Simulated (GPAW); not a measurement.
PtSe:

```
CELL_PARAMETERS angstrom
0.00000 2.79841 2.79841
2.79841 0.00000 2.79841
2.79841 2.79841 0.00000
ATOMIC_POSITIONS crystal
Pt 0.50000 0.50000 0.50000
Se 0.00000 0.00000 0.00000
```

The cell comes from a database or a generator and needn't be the stable form of this composition.

```yaml
Program: GPAW 26.7.0
Task: relaxation of cell and atoms
Functional: BLYP
Potentials_or_basis: PAW data sets generated in the run's folder for this functional
Cutoff: 600 eV
Basis: pw
k_mesh: 8 × 8 × 8
Occupations: fermi-dirac, width 0.05 eV
Spin: no spin polarisation
```

At the start: pressure -8.0 GPa; volume 21.91 Å³/atom.

Task: Where does the relaxation end?

Result: Over 5 steps the energy falls by 57.1 meV/atom and the volume is 19.84 Å³/atom (-9.5 %); space group Fm-3m (No. 225, to 0.05 Å).

Step by step:
```
step  energy change (eV)  largest force (eV/Å)  pressure (GPa)  volume (Å³)
   1              0.0000                0.0000           -7.95        43.83
   2             -0.0456                0.0000           -6.46        42.82
   3             -0.1117                0.0000            1.49        39.13
   4             -0.1142                0.0000           -0.18        39.75
   5             -0.1142                0.0000            0.00        39.68
```

Final structure:
```cif
data_structure
_symmetry_space_group_name_H-M 'P 1'
_symmetry_Int_Tables_number 1
_cell_length_a 3.8286
_cell_length_b 3.8286
_cell_length_c 3.8286
_cell_angle_alpha 60.000
_cell_angle_beta 60.000
_cell_angle_gamma 60.000
_cell_volume 39.68
loop_
_atom_site_label
_atom_site_type_symbol
_atom_site_fract_x
_atom_site_fract_y
_atom_site_fract_z
_atom_site_occupancy
Pt1 Pt 0.50000 0.50000 0.50000 1
Se1 Se 0.00000 0.00000 0.00000 1
```

Caveat: the real-space grid changes only in steps as the cell moves.

A run of the BLYP cell relaxation behind this (2 atoms in its input) took 91 s of wall time on one thread of Arm Neoverse V1. The host was shared with other jobs.
